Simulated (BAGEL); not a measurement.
**singlet C2H3Cl2Si+: a chain of runs**

Wanted: the energy (singlet C2H3Cl2Si+, HF/cc-pVDZ), then a single-point energy (doublet C2H3Cl2Si, NEVPT2(3,3)/cc-pVDZ) of C2H3Cl2Si. 

The calculation is run with BAGEL 1.2.2.

2 further runs of the same task are left out: 2 set aside as unsound or not needed.

**1. The system as given**

C2H3Cl2Si+: 8 atoms, total charge +1, spin state singlet. As SMILES of the parent species, `[CH]=C[SiH](Cl)Cl`. The C2–H7 distance was set to 1.479 Å, away from the relaxed value. That shape belongs to the parent species and isn't relaxed for this state.

Bond lengths: C1–C2 1.302 Å, C2–Si3 1.849 Å, Si3–Cl4 2.046 Å, Si3–Cl5 2.046 Å, C1–H6 1.081 Å, Si3–H8 1.473 Å. Angles: C1–C2–Si3 119.3°, C2–Si3–Cl4 109.6°, C2–Si3–Cl5 109.6°, Cl4–Si3–Cl5 108.1°, C2–C1–H6 140.4°, C2–Si3–H8 111.7°, Cl4–Si3–H8 108.9°, Cl5–Si3–H8 108.9°. A long bond or contact: C2–H7 1.479 Å.

**2. The energy at HF/cc-pVDZ (density fitting with svp-jkfit) (run 1)**

input.json

```json
{ "bagel": [

{
  "title": "molecule",
  "basis": "cc-pvdz.json",
  "df_basis": "svp-jkfit",
  "angstrom": false,
  "geometry": [
    { "atom": "C", "xyz": [    -0.84584519,     3.28661546,     0.61689353 ] },
    { "atom": "C", "xyz": [    -0.32881613,     0.88534047,     0.76542601 ] },
    { "atom": "Si", "xyz": [     0.60697625,    -0.84356996,    -2.12396524 ] },
    { "atom": "Cl", "xyz": [    -1.87744668,    -3.73636271,    -2.76609417 ] },
    { "atom": "Cl", "xyz": [     4.12659116,    -2.36990175,    -1.63925049 ] },
    { "atom": "H", "xyz": [    -1.42277858,     4.84866307,     1.80042901 ] },
    { "atom": "H", "xyz": [    -0.47167564,    -0.49529722,     3.19174742 ] },
    { "atom": "H", "xyz": [     0.64647153,     0.82203464,    -4.35384206 ] }
  ]
},

{
  "title": "hf",
  "charge": 1
},

{
  "title": "print",
  "file": "orbitals.molden",
  "orbitals": true
}

]}
```

The basis set cc-pVDZ is read from a file made from the Basis Set Exchange's data (not shown).

On the command line:

```bash
$ BAGEL_NUM_THREADS=1 BAGEL input.json > input.out
```

Log:

```text
* using 1 threads per process

  ===============================================================
  ===============================================================

  *** Geometry ***

  { "atom" : "C", "xyz" : [     -0.845845,      3.286615,      0.616894 ] },
  { "atom" : "C", "xyz" : [     -0.328816,      0.885340,      0.765426 ] },
  { "atom" : "Si", "xyz" : [      0.606976,     -0.843570,     -2.123965 ] },
  { "atom" : "Cl", "xyz" : [     -1.877447,     -3.736363,     -2.766094 ] },
  { "atom" : "Cl", "xyz" : [      4.126591,     -2.369902,     -1.639250 ] },
  { "atom" : "H", "xyz" : [     -1.422779,      4.848663,      1.800429 ] },
  { "atom" : "H", "xyz" : [     -0.471676,     -0.495297,      3.191747 ] },
  { "atom" : "H", "xyz" : [      0.646472,      0.822035,     -4.353842 ] },

  Number of auxiliary basis functions:      588

  Since a DF basis is specified, we compute 2- and 3-index integrals:
    o Being stored without compression. Storage requirement is 0.044 GB

  Number of basis functions:       97
  Number of electrons      :       63

    * METHOD: MOLECULE                             0.40

  *** RHF ***

  === Nuclear Repulsion ===
   318.6604678833

      * DIIS with orbital gradients will be used.

  === RHF iteration (cc-pvdz.json) ===
      0      -1284.94445024          0.00857429           0.16
      1      -1285.04381462          0.00392925           0.15
      2      -1285.05820644          0.00191504           0.15
      3      -1285.06209011          0.00073517           0.14
      4      -1285.06299533          0.00038713           0.16
      5      -1285.06336979          0.00019812           0.14
      6      -1285.06347666          0.00004927           0.16
      7      -1285.06348228          0.00001651           0.15
      8      -1285.06348279          0.00000772           0.14
      9      -1285.06348285          0.00000352           0.15
     10      -1285.06348287          0.00000147           0.15
     11      -1285.06348287          0.00000058           0.15
     12      -1285.06348288          0.00000023           0.15
     13      -1285.06348288          0.00000007           0.15
     14      -1285.06348288          0.00000003           0.14
     15      -1285.06348288          0.00000001           0.15
     16      -1285.06348288          0.00000000           0.15
    * SCF iteration converged.

    * Permanent dipole moment:
           (    1.220216,    -3.409854,    -2.369212) a.u.

    * METHOD: HF                                   2.78

    * METHOD: PRINT                                0.02

  ===============================================================
```

Wall time 3.6 s (1 thread of Arm Neoverse V1, shared host); peak memory 0.17 GiB.

**3. Doublet neutral C2H3Cl2Si: the energy at NEVPT2(3,3)/cc-pVDZ (density fitting with svp-jkfit) (run 2)**

input.json

```json
{ "bagel": [

{
  "title": "molecule",
  "basis": "cc-pvdz.json",
  "df_basis": "svp-jkfit",
  "geometry": [
    { "atom": "C", "xyz": [ -0.84584519,  3.28661546,  0.61689353 ] },
    { "atom": "C", "xyz": [ -0.32881613,  0.88534047,  0.76542601 ] },
    { "atom": "Si", "xyz": [  0.60697625, -0.84356996, -2.12396524 ] },
    { "atom": "Cl", "xyz": [ -1.87744668, -3.73636271, -2.76609417 ] },
    { "atom": "Cl", "xyz": [  4.12659116, -2.36990175, -1.63925049 ] },
    { "atom": "H", "xyz": [ -1.42277858,  4.84866307,  1.80042901 ] },
    { "atom": "H", "xyz": [ -0.47167564, -0.49529722,  3.19174742 ] },
    { "atom": "H", "xyz": [  0.64647153,  0.82203464, -4.35384206 ] }
  ]
},
{
  "title": "hf",
  "charge": 1
},
{
  "title": "casscf",
  "nstate": 1,
  "nact": 3,
  "nclosed": 30,
  "nspin": 1,
  "active": [23, 32, 34],
  "maxiter": 200,
  "natocc": true
},
{
  "title": "nevpt2",
  "nstate": 1,
  "nact": 3,
  "nclosed": 30,
  "nspin": 1,
  "active": [23, 32, 34],
  "maxiter": 200,
  "natocc": true,
  "ncore": 17
},
{
  "title": "print",
  "file": "orbitals.molden",
  "orbitals": true
}

]}
```

The basis set cc-pVDZ is read from a file made from the Basis Set Exchange's data (not shown).

On the command line:

```bash
$ BAGEL_NUM_THREADS=1 BAGEL input.json > input.out
```

Log:

```text
* using 1 threads per process

  ===============================================================
  ===============================================================

  *** Geometry ***

  { "atom" : "C", "xyz" : [     -0.845845,      3.286615,      0.616894 ] },
  { "atom" : "C", "xyz" : [     -0.328816,      0.885340,      0.765426 ] },
  { "atom" : "Si", "xyz" : [      0.606976,     -0.843570,     -2.123965 ] },
  { "atom" : "Cl", "xyz" : [     -1.877447,     -3.736363,     -2.766094 ] },
  { "atom" : "Cl", "xyz" : [      4.126591,     -2.369902,     -1.639250 ] },
  { "atom" : "H", "xyz" : [     -1.422779,      4.848663,      1.800429 ] },
  { "atom" : "H", "xyz" : [     -0.471676,     -0.495297,      3.191747 ] },
  { "atom" : "H", "xyz" : [      0.646472,      0.822035,     -4.353842 ] },

  Number of auxiliary basis functions:      588

  Since a DF basis is specified, we compute 2- and 3-index integrals:
    o Being stored without compression. Storage requirement is 0.044 GB

  Number of basis functions:       97
  Number of electrons      :       63

    * METHOD: MOLECULE                             0.40

  *** RHF ***

  === Nuclear Repulsion ===
   318.6604678833

      * DIIS with orbital gradients will be used.

  === RHF iteration (cc-pvdz.json) ===
      0      -1284.94445024          0.00857429           0.15
      1      -1285.04381462          0.00392925           0.14
      2      -1285.05820644          0.00191504           0.15
      3      -1285.06209011          0.00073517           0.14
      4      -1285.06299533          0.00038713           0.15
      5      -1285.06336979          0.00019812           0.14
      6      -1285.06347666          0.00004927           0.16
      7      -1285.06348228          0.00001651           0.14
      8      -1285.06348279          0.00000772           0.14
      9      -1285.06348285          0.00000352           0.14
     10      -1285.06348287          0.00000147           0.15
     11      -1285.06348287          0.00000058           0.14
     12      -1285.06348288          0.00000023           0.15
     13      -1285.06348288          0.00000007           0.14
     14      -1285.06348288          0.00000003           0.13
     15      -1285.06348288          0.00000001           0.14
     16      -1285.06348288          0.00000000           0.13
    * SCF iteration converged.

    * Permanent dipole moment:
           (    1.220216,    -3.409854,    -2.369212) a.u.

    * METHOD: HF                                   2.71

  ---------------------------
      CASSCF calculation
  ---------------------------

    ==== Active orbitals : =====
         Orbital 23
         Orbital 32
         Orbital 34
    ============================

    * nstate   :      1
    * nclosed  :     30
    * nact     :      3
    * nvirt    :     64
  === CASSCF iteration (cc-pvdz.json) ===

    * Using the second-order algorithm

      0  0     -1285.34736506     1.31e-02      0.04

      1  0     -1285.40562679     1.67e-03      0.84

      2  0     -1285.42299204     8.12e-04      0.66

      3  0     -1285.42541956     1.52e-04      0.71

      4  0     -1285.42546124     2.65e-05      0.78

      5  0     -1285.42546224     5.96e-06      0.79

      6  0     -1285.42546228     1.56e-06      0.81

      7  0     -1285.42546228     4.25e-07      0.78

      8  0     -1285.42546228     1.17e-07      0.80

      9  0     -1285.42546228     3.24e-08      0.69

     10  0     -1285.42546228     8.97e-09      0.68

    * Second-order optimization converged. *

     guess   0:   closed 1..                  open .1.

  === FCI iteration ===

      0  0     -1285.39412931     5.50e-02      0.00
      1  0     -1285.42480460     7.18e-03      0.00
      2  0     -1285.42543826     1.19e-03      0.00
      3  0     -1285.42545915     4.13e-04      0.00
      4  0     -1285.42546225     5.29e-05      0.00
      5  0     -1285.42546228     6.43e-06      0.00
      6  0     -1285.42546228     3.62e-07      0.00
      7  0 *   -1285.42546228     1.13e-15      0.00

     * ci vector, state   0, <S^2> = 0.7500
       2a.    -0.9811049389
       .a2    -0.1424457342
       aba     0.0938151265

    * METHOD: CASSCF                               7.89

    * freezing 17 orbitals

  === DF-NEVPT2 calculation ===

    * 3-index integral transformation done
    * assembly done

      NEVPT2 correlation energy:   -0.5803912309      0.28

          (+0)     -0.4796572163
          (+0)'    -0.0288818423
          (+1)     -0.0107366932
          (+1)'    -0.0006836143
          (+2)     -0.0003766257
          (-1)     -0.0493697051
          (-1)'    -0.0027128019
          (-2)     -0.0079727322

      NEVPT2 total energy:       -1286.0058535125

    * METHOD: NEVPT2                               0.54

    * METHOD: PRINT                                0.02

  ===============================================================
```

Run time: 12 s. Hardware: 1 thread of Arm Neoverse V1, shared host; peak memory 0.18 GiB.

**4. Results**

| quantity | value |
| --- | --- |
| run 1, HF/cc-pVDZ: total energy | -1285.06348 Eh |
| run 1, HF/cc-pVDZ: HOMO energy | -16.56 eV |
| run 1, HF/cc-pVDZ: LUMO energy | -7.44 eV |
| run 1, HF/cc-pVDZ: HOMO–LUMO gap | 9.12 eV |
| doublet neutral C2H3Cl2Si: total energy | -1286.00585 Eh |
